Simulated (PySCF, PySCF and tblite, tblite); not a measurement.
**C7H10O: conformers and averaged spectra**

Which conformers does C7H10O (`O=C[C@@H]1[C@H]2CCC[C@@H]12`) populate, and what do their averaged NMR parameters look like?

Computed with tblite 0.8.0 (tight binding) and PySCF 2.14.0 (DFT, with response routines of our own); each step states its level. Atoms count from 0 throughout.

### 1 The molecule as given

18 atoms, charge 0, multiplicity 1; geometry from: MMFF94s geometry.

Bonds of the start (Å): C1–C2 1.47, C1–H8 1.10, C2–C3 1.52, C2–C7 1.51, C2–H9 1.09, C3–C4 1.50, C3–C7 1.50, C3–H10 1.08, C4–C5 1.53, C4–H11 1.09, C4–H12 1.09, C5–C6 1.54, C5–H13 1.10, C5–H14 1.09, C6–C7 1.51, C6–H15 1.11, C6–H16 1.09, C7–H17 1.07, O0–C1 1.24.

### 2 GFN2-xTB relaxation, conformer 1

Job settings and geometry (Å):

```
{"job": {"xc": "GFN2-xTB", "basis": "xTB", "kind": "relax"}, "charge": 0, "multiplicity": 1}
O      3.364700    -0.681200    -1.155200
C      2.576100     0.229100    -0.877700
C      1.132300    -0.027000    -0.783800
C      0.226700     0.945500    -0.041700
C     -1.249600     1.028100    -0.293400
C     -1.752000    -0.421700    -0.296000
C     -0.781300    -1.162000     0.634800
C      0.518300    -0.403600     0.548300
H      2.930700     1.249300    -0.667500
H      0.720100    -0.500300    -1.672500
H      0.644300     1.817100     0.429900
H     -1.735400     1.593900     0.504300
H     -1.466600     1.526600    -1.242500
H     -1.671000    -0.839500    -1.307800
H     -2.793100    -0.497600     0.027700
H     -1.155100    -1.128500     1.681400
H     -0.664700    -2.209700     0.350100
H      1.146800    -0.512300     1.412600
```

Started as:

```sh
$ OMP_NUM_THREADS=1 python ens_run.py task.json out
```

This one command runs the whole study; its stages follow in the order run.

Log:

```text
step      E/eV     max force
  0    -656.16403    2.701
  1    -656.20591    3.270
  2    -656.27448    0.474
  3    -656.29131    0.350
  4    -656.31435    0.346
  5    -656.32082    0.235
  6    -656.33395    0.276
  7    -656.34182    0.284
  8    -656.34958    0.204
  9    -656.35558    0.178
 10    -656.36159    0.219
 11    -656.36756    0.273
 12    -656.37389    0.260
 13    -656.38014    0.202
 14    -656.38590    0.197
 15    -656.39085    0.212
 16    -656.39585    0.229
 17    -656.40239    0.279
 18    -656.41096    0.360
 19    -656.42067    0.319
 20    -656.43116    0.278
 21    -656.44031    0.322
 22    -656.44759    0.335
 23    -656.45304    0.531
 24    -656.45991    0.669
 25    -656.46891    0.219
 26    -656.47597    0.183
 27    -656.48264    0.301
 28    -656.48683    0.318
 29    -656.49127    0.205
 30    -656.49453    0.175
 31    -656.49674    0.160
 32    -656.49833    0.108
 33    -656.49982    0.128
 34    -656.50163    0.107
 35    -656.50309    0.084
 36    -656.50472    0.074
 37    -656.50565    0.067
 38    -656.50635    0.058
 39    -656.50728    0.088
 40    -656.50864    0.107
 41    -656.51001    0.169
 42    -656.51104    0.096
 43    -656.51190    0.060
 44    -656.51273    0.053
 45    -656.51344    0.060
 46    -656.51415    0.051
 47    -656.51452    0.035
 48    -656.51452    0.035
 49    -656.51464    0.029
 50    -656.51480    0.059
 51    -656.51485    0.024
 52    -656.51489    0.026
 53    -656.51498    0.027
 54    -656.51503    0.020
 55    -656.51509    0.018
 56    -656.51514    0.021
 57    -656.51517    0.016
 58    -656.51520    0.015
 59    -656.51524    0.015
 60    -656.51527    0.019
 61    -656.51532    0.022
 62    -656.51537    0.017
 63    -656.51542    0.012
 64    -656.51544    0.010
 65    -656.51546    0.011
 66    -656.51547    0.009
 67    -656.51547    0.006
 68    -656.51548    0.005
 69    -656.51548    0.004
```

The energy fell by 0.351 eV, and the atoms moved 0.30 Å (root mean square).

**GFN2-xTB relaxation, conformer 2**

Job settings and geometry (Å):

```
{"job": {"xc": "GFN2-xTB", "basis": "xTB", "kind": "relax"}, "charge": 0, "multiplicity": 1}
O      3.149000    -0.777900    -0.697500
C      2.632000    -0.421900     0.354700
C      1.198800    -0.118300     0.496000
C      0.171900    -0.882200    -0.328700
C     -1.268200    -1.005500     0.098700
C     -1.707600     0.429500     0.416400
C     -0.814200     1.325100    -0.462200
C      0.456400     0.542500    -0.653300
H      3.241600    -0.328900     1.285000
H      0.901900     0.176900     1.502400
H      0.504900    -1.672800    -0.990700
H     -1.861200    -1.396800    -0.743800
H     -1.401400    -1.669700     0.958400
H     -1.498800     0.640600     1.474200
H     -2.772800     0.605100     0.246700
H     -1.298900     1.494500    -1.415500
H     -0.624800     2.294700     0.015100
H      0.982600     0.771500    -1.567600
```

Log:

```text
step      E/eV     max force
  0    -656.33852    1.589
  1    -656.37705    2.069
  2    -656.41497    0.449
  3    -656.43674    0.395
  4    -656.46031    0.509
  5    -656.47016    0.279
  6    -656.48211    0.314
  7    -656.48937    0.344
  8    -656.49466    0.174
  9    -656.49753    0.145
 10    -656.50002    0.167
 11    -656.50231    0.224
 12    -656.50451    0.185
 13    -656.50615    0.081
 14    -656.50709    0.089
 15    -656.50754    0.059
 16    -656.50780    0.041
 17    -656.50801    0.040
 18    -656.50825    0.052
 19    -656.50847    0.047
 20    -656.50866    0.045
 21    -656.50881    0.038
 22    -656.50881    0.038
 23    -656.50887    0.035
 24    -656.50899    0.050
 25    -656.50903    0.029
 26    -656.50909    0.040
 27    -656.50920    0.049
 28    -656.50925    0.034
 29    -656.50933    0.037
 30    -656.50941    0.055
 31    -656.50950    0.045
 32    -656.50957    0.026
 33    -656.50962    0.027
 34    -656.50966    0.031
 35    -656.50970    0.027
 36    -656.50972    0.013
 37    -656.50974    0.011
 38    -656.50975    0.019
 39    -656.50976    0.019
 40    -656.50977    0.009
 41    -656.50977    0.005
 42    -656.50978    0.008
 43    -656.50978    0.013
 44    -656.50979    0.009
 45    -656.50979    0.002
```

The energy fell by 0.171 eV, and the atoms moved 0.07 Å (root mean square).

### 3 GFN2-xTB relaxation, conformer 3

Job settings and geometry (Å):

```
{"job": {"xc": "GFN2-xTB", "basis": "xTB", "kind": "relax"}, "charge": 0, "multiplicity": 1}
O      3.226400    -0.408100     0.655000
C      2.718700     0.289100    -0.237600
C      1.264400     0.384600    -0.423300
C      0.324900     0.367100     0.756000
C     -1.054400     0.949400     0.712000
C     -1.920600    -0.178000     0.125800
C     -0.980600    -0.940300    -0.818300
C      0.376300    -0.805600    -0.169200
H      3.353400     0.863800    -0.923500
H      0.976900     1.037600    -1.246700
H      0.715300     0.229700     1.762900
H     -1.414500     1.253100     1.694300
H     -1.073300     1.828000     0.056100
H     -2.809700     0.190800    -0.376900
H     -2.234900    -0.833300     0.944400
H     -1.290100    -1.988400    -0.897600
H     -0.979000    -0.488000    -1.809200
H      0.791900    -1.745200     0.184200
```

Log:

```text
step      E/eV     max force
  0    -656.18633    2.968
  1    -656.23073    3.385
  2    -656.30538    0.593
  3    -656.32336    0.443
  4    -656.36079    0.433
  5    -656.37118    0.356
  6    -656.38571    0.220
  7    -656.39309    0.195
  8    -656.39857    0.188
  9    -656.40214    0.202
 10    -656.40524    0.147
 11    -656.40761    0.125
 12    -656.40962    0.110
 13    -656.41103    0.102
 14    -656.41186    0.068
 15    -656.41230    0.043
 16    -656.41261    0.049
 17    -656.41293    0.051
 18    -656.41326    0.044
 19    -656.41355    0.049
 20    -656.41382    0.056
 21    -656.41415    0.056
 22    -656.41459    0.058
 23    -656.41508    0.056
 24    -656.41554    0.061
 25    -656.41596    0.063
 26    -656.41653    0.086
 27    -656.41745    0.106
 28    -656.41877    0.114
 29    -656.42013    0.120
 30    -656.42107    0.077
 31    -656.42158    0.051
 32    -656.42194    0.049
 33    -656.42227    0.053
 34    -656.42254    0.049
 35    -656.42275    0.026
 36    -656.42275    0.026
 37    -656.42282    0.021
 38    -656.42292    0.035
 39    -656.42295    0.031
 40    -656.42300    0.031
 41    -656.42317    0.034
 42    -656.42326    0.026
 43    -656.42339    0.030
 44    -656.42348    0.027
 45    -656.42355    0.022
 46    -656.42360    0.018
 47    -656.42364    0.019
 48    -656.42368    0.018
 49    -656.42372    0.017
 50    -656.42374    0.012
 51    -656.42375    0.007
 52    -656.42376    0.008
 53    -656.42377    0.007
 54    -656.42377    0.007
 55    -656.42378    0.008
 56    -656.42379    0.008
 57    -656.42380    0.005
 58    -656.42380    0.005
 59    -656.42380    0.005
 60    -656.42381    0.008
 61    -656.42381    0.007
 62    -656.42382    0.006
 63    -656.42383    0.007
 64    -656.42384    0.009
 65    -656.42386    0.015
 66    -656.42389    0.018
 67    -656.42392    0.015
 68    -656.42395    0.013
 69    -656.42397    0.011
 70    -656.42399    0.016
 71    -656.42402    0.016
 72    -656.42404    0.012
 73    -656.42405    0.006
 74    -656.42405    0.005
 75    -656.42406    0.005
 76    -656.42406    0.003
```

The energy fell by 0.238 eV, and the atoms moved 0.14 Å (root mean square).

GFN2-xTB relaxation, conformer 4:

Job settings and geometry (Å):

```
{"job": {"xc": "GFN2-xTB", "basis": "xTB", "kind": "relax"}, "charge": 0, "multiplicity": 1}
O      3.542200     0.625700    -0.683800
C      2.686400    -0.244900    -0.560200
C      1.257900     0.052600    -0.679900
C      0.453700     0.430900     0.539400
C     -0.807900     1.231800     0.461200
C     -1.900900     0.190000     0.176800
C     -1.197400    -0.897800    -0.643400
C      0.220500    -0.889400    -0.122100
H      2.968600    -1.299500    -0.336700
H      1.003200     0.579200    -1.598300
H      0.924300     0.437600     1.518400
H     -1.013800     1.779500     1.379800
H     -0.746700     1.955400    -0.359000
H     -2.761400     0.611500    -0.335000
H     -2.240000    -0.226100     1.133700
H     -1.683400    -1.871100    -0.483100
H     -1.219300    -0.656100    -1.704900
H      0.505300    -1.803000     0.390400
```

Log:

```text
step      E/eV     max force
  0    -656.09641    2.116
  1    -656.13261    2.563
  2    -656.18037    0.557
  3    -656.19740    0.373
  4    -656.22188    0.419
  5    -656.22920    0.254
  6    -656.24244    0.298
  7    -656.25038    0.325
  8    -656.25774    0.186
  9    -656.26336    0.200
 10    -656.26957    0.255
 11    -656.27535    0.299
 12    -656.28083    0.220
 13    -656.28544    0.171
 14    -656.28945    0.187
 15    -656.29356    0.245
 16    -656.29920    0.242
 17    -656.30767    0.398
 18    -656.31752    0.564
 19    -656.32783    0.393
 20    -656.33840    0.382
 21    -656.34657    0.332
 22    -656.35223    0.637
 23    -656.36285    0.322
 24    -656.37605    0.198
 25    -656.38428    0.249
 26    -656.39045    0.276
 27    -656.39684    0.309
 28    -656.40103    0.276
 29    -656.40451    0.210
 30    -656.40861    0.129
 31    -656.41173    0.108
 32    -656.41164    0.464
 33    -656.41352    0.113
 34    -656.41439    0.056
 35    -656.41509    0.077
 36    -656.41653    0.142
 37    -656.41753    0.111
 38    -656.41908    0.088
 39    -656.42063    0.078
 40    -656.42236    0.075
 41    -656.42363    0.068
 42    -656.42435    0.094
 43    -656.42475    0.055
 44    -656.42500    0.102
 45    -656.42526    0.041
 46    -656.42552    0.024
 47    -656.42552    0.024
 48    -656.42557    0.021
 49    -656.42572    0.027
 50    -656.42578    0.023
 51    -656.42594    0.033
 52    -656.42606    0.034
 53    -656.42618    0.025
 54    -656.42626    0.026
 55    -656.42636    0.027
 56    -656.42647    0.029
 57    -656.42658    0.026
 58    -656.42667    0.019
 59    -656.42674    0.022
 60    -656.42680    0.023
 61    -656.42686    0.023
 62    -656.42689    0.014
 63    -656.42690    0.012
 64    -656.42692    0.013
 65    -656.42693    0.012
 66    -656.42695    0.011
 67    -656.42696    0.010
 68    -656.42698    0.014
 69    -656.42700    0.017
 70    -656.42701    0.014
 71    -656.42703    0.009
 72    -656.42704    0.008
 73    -656.42705    0.011
 74    -656.42707    0.015
 75    -656.42709    0.013
 76    -656.42712    0.012
 77    -656.42714    0.014
 78    -656.42717    0.014
 79    -656.42721    0.014
 80    -656.42726    0.018
 81    -656.42731    0.018
 82    -656.42737    0.020
 83    -656.42741    0.020
 84    -656.42745    0.015
 85    -656.42747    0.014
 86    -656.42749    0.008
 87    -656.42749    0.007
 88    -656.42750    0.006
 89    -656.42750    0.006
 90    -656.42751    0.007
 91    -656.42751    0.005
 92    -656.42752    0.003
```

Relaxing gained 0.331 eV and moved the atoms by 0.32 Å on average (rms).

### 4 Shieldings, conformer 1: CAM-B3LYP/pcSseg-1 in dichloromethane

Job settings and geometry (Å):

```
{"job": {"xc": "CAM-B3LYP", "basis": "pcSseg-1", "solvent": "dichloromethane", "kind": "nmr", "pop": true}, "charge": 0, "multiplicity": 1}
O      3.189802    -0.158069    -1.804218
C      2.509163     0.173070    -0.868374
C      1.071154    -0.064630    -0.739727
C      0.234774     0.967770    -0.003162
C     -1.228750     1.022490    -0.378353
C     -1.706527    -0.436254    -0.309892
C     -0.773484    -1.136655     0.690149
C      0.509948    -0.338742     0.645420
H      2.954182     0.705682    -0.001125
H      0.632497    -0.577861    -1.584654
H      0.716353     1.883968     0.306427
H     -1.755957     1.636531     0.354599
H     -1.392294     1.457772    -1.364393
H     -1.622155    -0.903594    -1.290619
H     -2.748963    -0.504536    -0.003537
H     -1.183290    -1.087067     1.701025
H     -0.622089    -2.186377     0.437584
H      1.206874    -0.447179     1.463720
```

Log:

```text
coarse grid: 14888 points
cycle   1  E = -347.5359730298  dE =  1.660e+00  |g| = 7.956e-01  |ddm| = 3.775e+00
cycle   2  E = -347.3865693129  dE =  1.494e-01  |g| = 1.247e+00  |ddm| = 1.697e+00
cycle   3  E = -347.6610396707  dE = -2.745e-01  |g| = 6.775e-02  |ddm| = 1.136e+00
cycle   4  E = -347.6618993427  dE = -8.597e-04  |g| = 4.472e-02  |ddm| = 9.593e-02
cycle   5  E = -347.6623722246  dE = -4.729e-04  |g| = 6.959e-03  |ddm| = 4.885e-02
cycle   6  E = -347.6623863849  dE = -1.416e-05  |g| = 2.763e-03  |ddm| = 1.076e-02
cycle   7  E = -347.6623885577  dE = -2.173e-06  |g| = 8.999e-04  |ddm| = 5.225e-03
final grid: 143384 points
cycle   8  E = -347.7414388782  dE = -4.288e-05  |g| = 4.667e-03  |ddm| = 2.592e-02
cycle   9  E = -347.7414379575  dE =  9.207e-07  |g| = 5.497e-03  |ddm| = 8.963e-03
cycle  10  E = -347.7414442358  dE = -6.278e-06  |g| = 8.586e-04  |ddm| = 4.690e-03
cycle  11  E = -347.7414443562  dE = -1.204e-07  |g| = 2.916e-04  |ddm| = 7.898e-04
cycle  12  E = -347.7414443729  dE = -1.674e-08  |g| = 6.816e-05  |ddm| = 3.750e-04
cycle  13  E = -347.7414443741  dE = -1.166e-09  |g| = 1.638e-05  |ddm| = 8.894e-05
cycle  14  E = -347.7414443742  dE = -1.079e-10  |g| = 6.463e-06  |ddm| = 3.548e-05
converged SCF energy = -347.7414443742

GIAO shielding tensors (ppm)
atom      isotropic    diamagn.    paramagn.     s11        s22        s33       span
  0 O     -288.159     397.459    -685.618   -826.537   -392.706    354.765   1181.301
  1 C      -29.964     246.277    -276.240   -130.112    -41.401     81.622    211.733
  2 C      147.770     255.397    -107.626     98.082    134.022    211.207    113.125
  3 C      155.699     251.919     -96.219    121.111    152.976    193.012     71.901
  4 C      154.708     244.271     -89.564    129.926    162.627    171.570     41.644
  5 C      161.968     248.923     -86.955    134.920    172.523    178.462     43.542
  6 C      154.693     244.128     -89.435    129.910    162.578    171.592     41.681
  7 C      155.765     251.123     -95.358    121.108    153.166    193.020     71.912
  8 H       22.886      28.032      -5.146     19.050     20.216     29.393     10.342
  9 H       30.510      33.759      -3.249     23.615     32.450     35.465     11.850
 10 H       29.776      32.419      -2.644     23.448     26.641     39.239     15.791
 11 H       29.733      29.809      -0.076     24.448     27.207     37.545     13.096
 12 H       29.838      29.392       0.446     25.415     26.956     37.143     11.728
 13 H       30.476      31.047      -0.571     26.760     26.901     37.766     11.006
 14 H       30.088      29.116       0.972     25.222     27.059     37.983     12.761
 15 H       29.732      29.878      -0.146     24.443     27.206     37.546     13.104
 16 H       29.838      29.559       0.279     25.417     26.958     37.140     11.723
 17 H       29.785      32.379      -2.595     23.460     26.652     39.242     15.783
```

Run time: 44 s. Hardware: 1 thread of Arm Neoverse V1, shared host; peak memory 1.1 GiB.

This run: HOMO -8.79 eV, LUMO 0.74 eV; dipole 4.67 D.

Orbitals, density, ELF and potential are computed afterwards from the orbital file.

Frontier orbitals at CAM-B3LYP/pcSseg-1, with the share of their density that lies nearest to each atom:

```csv
orbital,energy (eV),lies on
HOMO,-8.79,O0 56 %; H8 11 %; C2 10 %
LUMO,0.74,C1 42 %; O0 29 %; H8 9 %
```

ELF in a plane through or near 6 of the atoms.

Values, 10 rows by 14 columns:
```
0.00 0.00 0.00 0.00 0.00 0.00 0.00 0.00 0.00 0.00 0.00 0.00 0.00 0.00
0.00 0.00 0.00 0.00 0.00 0.00 0.00 0.01 0.05 0.00 0.00 0.00 0.00 0.00
0.00 0.00 0.00 0.00 0.00 0.00 0.00 0.71 0.97 0.18 0.00 0.00 0.00 0.00
0.00 0.00 0.00 0.04 0.03 0.09 0.19 0.60 0.96 0.23 0.01 0.00 0.00 0.00
0.00 0.01 0.25 0.39 0.47 0.66 0.85 0.43 0.89 0.57 0.89 0.56 0.00 0.00
0.00 0.03 0.39 0.48 0.30 0.72 0.58 0.08 0.76 0.49 1.00 0.93 0.00 0.00
0.00 0.00 0.11 0.24 0.28 0.35 0.64 0.52 0.45 0.31 0.16 0.05 0.00 0.00
0.00 0.00 0.00 0.00 0.00 0.02 0.03 0.82 0.99 0.30 0.01 0.00 0.00 0.00
0.00 0.00 0.00 0.00 0.00 0.00 0.00 0.27 0.65 0.05 0.00 0.00 0.00 0.00
0.00 0.00 0.00 0.00 0.00 0.00 0.00 0.00 0.00 0.00 0.00 0.00 0.00 0.00
```
The map spans 12.0 Å across and 9.3 Å up, centred on the molecule. Atoms in the plane (x, y in Å): C1 (-2.6, 0.0), C2 (-1.1, 0.0), C5 (1.7, 0.0), H12 (1.0, 2.1), H14 (2.8, 0.0), H16 (1.0, -2.1).

On the surface of density 0.002 e/bohr³ the electrostatic potential runs from -2.16 V near O0 to 1.13 V near H8.

### 5 Shieldings, conformer 2: CAM-B3LYP/pcSseg-1 in dichloromethane

Job settings and geometry (Å):

```
{"job": {"xc": "CAM-B3LYP", "basis": "pcSseg-1", "solvent": "dichloromethane", "kind": "nmr", "pop": false}, "charge": 0, "multiplicity": 1}
O      3.099186    -0.763422    -0.677234
C      2.554114    -0.416886     0.340395
C      1.129094    -0.107601     0.474039
C      0.165982    -0.900846    -0.399796
C     -1.253023    -1.012745     0.105477
C     -1.664661     0.429360     0.441608
C     -0.795986     1.331767    -0.449019
C      0.442002     0.514911    -0.734648
H      3.130840    -0.307255     1.281855
H      0.805271     0.188891     1.460861
H      0.586333    -1.716697    -0.968985
H     -1.877694    -1.416169    -0.693770
H     -1.340851    -1.672838     0.969064
H     -1.467844     0.639630     1.493055
H     -2.726688     0.595438     0.268605
H     -1.301016     1.542828    -1.393563
H     -0.569726     2.283227     0.033445
H      1.075907     0.794724    -1.563046
```

Log:

```text
coarse grid: 14888 points
cycle   1  E = -347.5371109179  dE =  1.659e+00  |g| = 7.933e-01  |ddm| = 3.780e+00
cycle   2  E = -347.3884521980  dE =  1.487e-01  |g| = 1.243e+00  |ddm| = 1.740e+00
cycle   3  E = -347.6615647280  dE = -2.731e-01  |g| = 6.671e-02  |ddm| = 1.162e+00
cycle   4  E = -347.6623936867  dE = -8.290e-04  |g| = 4.380e-02  |ddm| = 9.116e-02
cycle   5  E = -347.6628458673  dE = -4.522e-04  |g| = 6.743e-03  |ddm| = 4.580e-02
cycle   6  E = -347.6628592817  dE = -1.341e-05  |g| = 2.738e-03  |ddm| = 1.079e-02
cycle   7  E = -347.6628613990  dE = -2.117e-06  |g| = 8.846e-04  |ddm| = 5.081e-03
final grid: 143384 points
cycle   8  E = -347.7417119708  dE = -4.161e-05  |g| = 4.729e-03  |ddm| = 2.304e-02
cycle   9  E = -347.7417107194  dE =  1.251e-06  |g| = 5.716e-03  |ddm| = 8.529e-03
cycle  10  E = -347.7417173557  dE = -6.636e-06  |g| = 8.411e-04  |ddm| = 4.757e-03
cycle  11  E = -347.7417174741  dE = -1.184e-07  |g| = 2.853e-04  |ddm| = 7.667e-04
cycle  12  E = -347.7417174906  dE = -1.652e-08  |g| = 6.692e-05  |ddm| = 3.846e-04
cycle  13  E = -347.7417174917  dE = -1.157e-09  |g| = 1.702e-05  |ddm| = 9.308e-05
cycle  14  E = -347.7417174919  dE = -1.290e-10  |g| = 6.751e-06  |ddm| = 4.318e-05
converged SCF energy = -347.7417174919

GIAO shielding tensors (ppm)
atom      isotropic    diamagn.    paramagn.     s11        s22        s33       span
  0 O     -277.079     404.096    -681.176   -854.421   -378.379    401.562   1255.983
  1 C      -32.477     243.740    -276.217   -133.202    -63.982     99.753    232.955
  2 C      150.092     257.408    -107.315    112.775    139.992    197.511     84.736
  3 C      146.567     251.629    -105.062    119.726    135.741    184.235     64.509
  4 C      154.102     244.731     -90.629    129.324    161.178    171.805     42.481
  5 C      161.924     248.858     -86.934    134.085    172.687    179.000     44.914
  6 C      154.098     244.731     -90.633    129.315    161.179    171.799     42.484
  7 C      146.576     251.634    -105.059    119.732    135.746    184.249     64.516
  8 H       21.434      26.411      -4.977     18.368     19.060     26.876      8.508
  9 H       29.941      34.087      -4.146     23.962     30.666     35.196     11.235
 10 H       29.825      32.982      -3.158     23.685     27.570     38.219     14.534
 11 H       29.794      29.943      -0.149     24.486     27.309     37.587     13.101
 12 H       29.822      29.688       0.134     25.450     27.058     36.959     11.509
 13 H       30.431      31.203      -0.772     26.724     26.935     37.633     10.909
 14 H       30.075      29.172       0.903     25.249     27.075     37.899     12.650
 15 H       29.794      29.943      -0.148     24.486     27.309     37.587     13.101
 16 H       29.822      29.687       0.135     25.449     27.058     36.959     11.510
 17 H       29.822      32.981      -3.159     23.682     27.567     38.218     14.537
```

Wall time 34 s (1 thread of Arm Neoverse V1, shared host); peak memory 1.1 GiB.

This run: HOMO -8.79 eV, LUMO 0.61 eV; dipole 3.92 D.

(Part 1 of 3 ends here.)
